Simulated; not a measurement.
# Li2Hf2O: what a guessed cell relaxes into, part 3 of 3

Where does this trial cell of Li2Hf2O go when cell and atoms are let free?

DFT PBE, scalar-relativistic, plane waves, PAW. Earlier steps stand in the parts before.

## 4. Final relaxation

The end of the coarse run is made exact in the group found at a tolerance of 0.06 Å and reduced to its primitive cell.

Contents of input.yaml:

```yaml
crystal:
  lattice:
    - [3.7572519975, 0.0, 0.0]
    - [0.0, 3.7572519975, 0.0]
    - [0.0, 0.0, 7.3377835713]
  atoms:
    - { symbol: Li, position: [0.5, 0.5, 0.1489030604] }
    - { symbol: Li, position: [0.5, 0.5, 0.8510969396] }
    - { symbol: Hf, position: [0.0, 0.5, 0.5] }
    - { symbol: Hf, position: [0.5, 0.0, 0.5] }
    - { symbol: O, position: [0.0, 0.0, 0.0] }
basis:
  ecutwfc: 420
kpoints:
  mp_grid: { grid: [10, 10, 6] }
hamiltonian:
  xc: pbe
scf:
  occupations: { method: gaussian, width: 0.1 }
output:
  forces: true
  stress: true
  eigenvalues: true
relax:
  adjacent_minimum: "off"
  f_tol: 0.01
  max_steps: 80
  cell: { stress_tol: 0.05 }
```

Command:

```sh
> dft run input.yaml --threads 1 --pin off --max-ram 2560MiB --backend cpu --events-out ev --progress --plain --runs-dir out
```

Log (excerpt; [...] marks lines left out):

```text
Warning: RAYON_NUM_THREADS=1 ignored (pool sized by the plan → 1); use --threads N
[...]
Pseudopotentials: kind: paw
Pseudopotential: Li, paw, valence charge 3, recommended cutoff 420 eV (normal), Li.paw
Pseudopotential: Hf, paw, valence charge 26, recommended cutoff 420 eV (normal), Hf.paw
Pseudopotential: O, paw, valence charge 6, recommended cutoff 420 eV (normal), O.paw
Functional definition: PBE
[...]
Crystal: 5 atoms, lattice volume = 103.587 Å³
[...]
  cell:  # Å, volume = 103.4888 Å³
    - [3.7595417205159203, -4.814955924131472e-36, 0.0]
    - [-4.814955924131472e-36, 3.7595417205159203, 0.0]
    - [0.0, 0.0, 7.321894896425144]
  atoms:
    - { symbol: Li, position: [0.5, 0.5, 0.14916017142033813] }
    - { symbol: Li, position: [0.5, 0.5, 0.8508398285796618] }
    - { symbol: Hf, position: [1.9472414531647125e-36, 0.5, 0.5] }
    - { symbol: Hf, position: [0.5, 4.254897776838065e-38, 0.5] }
    - { symbol: O, position: [-1.29398950036781e-36, 1.9272184048031216e-37, -5.910243396799569e-21] }
```

It took 2.8 min on 1 thread of Intel Xeon at 2.50GHz (Skylake/Cascade Lake), shared host; peak memory 0.57 GiB.

Relaxation path:

```csv
step,energy from step 1 (eV/cell),largest force component (eV/Å),pressure (GPa),volume (Å³)
1,0.0000,0.0042,0.00,103.59
2,-0.0002,0.0130,0.00,103.41
3,-0.0001,0.0027,-0.03,103.49
4,-0.0001,0.0027,-0.03,103.49
```

Step 1 is the start. Step 4 repeats the geometry before it on a plane-wave basis chosen anew for that cell, so its energy need not be comparable with the rows above.

|  | before | after | change |
| --- | --- | --- | --- |
| a (Å) | 3.757 | 3.760 | +0.1 % |
| b (Å) | 3.757 | 3.760 | +0.1 % |
| c (Å) | 7.338 | 7.322 | -0.2 % |
| volume (Å³/atom) | 20.72 | 20.70 | -0.1 % |
| shortest distance (Å) | 2.185 | 2.184 | 0.0 % |
| space group (0.01 Å) | P4/mmm | P4/mmm | same |

Forces and stress were held to the start's 16 operations: a distortion of lower symmetry was not tested.

## 5. Changing settings: ecutwfc 550 eV, accuracy low

Contents of input.yaml:

```yaml
crystal:
  lattice:
    - [3.7595417205, 0.0, 0.0]
    - [0.0, 3.7595417205, 0.0]
    - [0.0, 0.0, 7.3218948964]
  atoms:
    - { symbol: Li, position: [0.5, 0.5, 0.1491601714] }
    - { symbol: Li, position: [0.5, 0.5, 0.8508398286] }
    - { symbol: Hf, position: [0.0, 0.5, 0.5] }
    - { symbol: Hf, position: [0.5, 0.0, 0.5] }
    - { symbol: O, position: [0.0, 0.0, 0.0] }
basis:
  ecutwfc: "550 eV"
kpoints:
  mp_grid: { grid: [10, 10, 6] }
hamiltonian:
  xc: pbe
scf:
  occupations: { method: gaussian, width: 0.1 }
output:
  forces: true
  eigenvalues: true
  stress: true
accuracy: low
```

Command:

```sh
> dft run input.yaml --threads 1 --pin off --max-ram 2560MiB --backend cpu --events-out ev --progress --plain --runs-dir out
```

Log (excerpt; [...] marks lines left out):

```text
Warning: RAYON_NUM_THREADS=1 ignored (pool sized by the plan → 1); use --threads N
[...]
[... 5 set-up lines as earlier in the session ...]
[...]
Crystal: 5 atoms, lattice volume = 103.489 Å³
[...]
  atom   2  Li     0.00000000     0.00000000     0.00246297
  atom   3  Hf     0.00000000     0.00000000     0.00000000
  atom   4  Hf     0.00000000    -0.00000000     0.00000000
  atom   5  O      0.00000000    -0.00000000     0.00000000
[...]
--- Stress (GPa, compression-positive) ---
       -0.036074       0.000000       0.000000
        0.000000      -0.036074       0.000000
        0.000000       0.000000      -0.021136
  P = ⅓ Tr σ = -0.0311 GPa (-0.311 kbar)
--- Band table (eV; the first three rows and the last of 84) ---
[...]
```

It took 52 s on 1 thread of Intel Xeon at 2.50GHz (Skylake/Cascade Lake), shared host; peak memory 0.64 GiB.

| run | ending | energy change | pressure (GPa) | gap (eV) | force (eV/Å) | cycles | time |
| --- | --- | --- | --- | --- | --- | --- | --- |
| step 4 | converged | 0 | 0.0 | 0.00 | 0.00 | - | 2.8 min |
| variant | converged | -1.6 meV/atom | 0.0 | 0.00 | 0.00 | 8 | 52 s |

Changing the cutoff and accuracy level moves the energy by -1.6 meV/atom.

## 6. Outcome

This closing draws on all 3 parts. Changes of volume or cell count from the first structure of part 1.

| quantity | value |
| --- | --- |
| symmetry at the end (tolerance 0.05 Å) | space group P4/mmm (No. 123) |
| conventional cell | a = 3.760 Å, b = 3.760 Å, c = 7.322 Å, α = 90.00°, β = 90.00°, γ = 90.00° |
| volume | 20.70 Å³/atom |
| energy over the elements (uncorrected; H, N, O, F and Cl as molecules) | +0.61 eV/atom |
| gap on the mesh | none (metal) |

In words: The space group P4/mmm (No. 123) is kept, and the volume per atom grows by 33.3 % from the first guess. The formation energy is positive, so the separate elements lie lower. No finished test with a distortion of lower symmetry is shown, so the end may be a saddle point. The runs treat Hf without spin-orbit coupling.
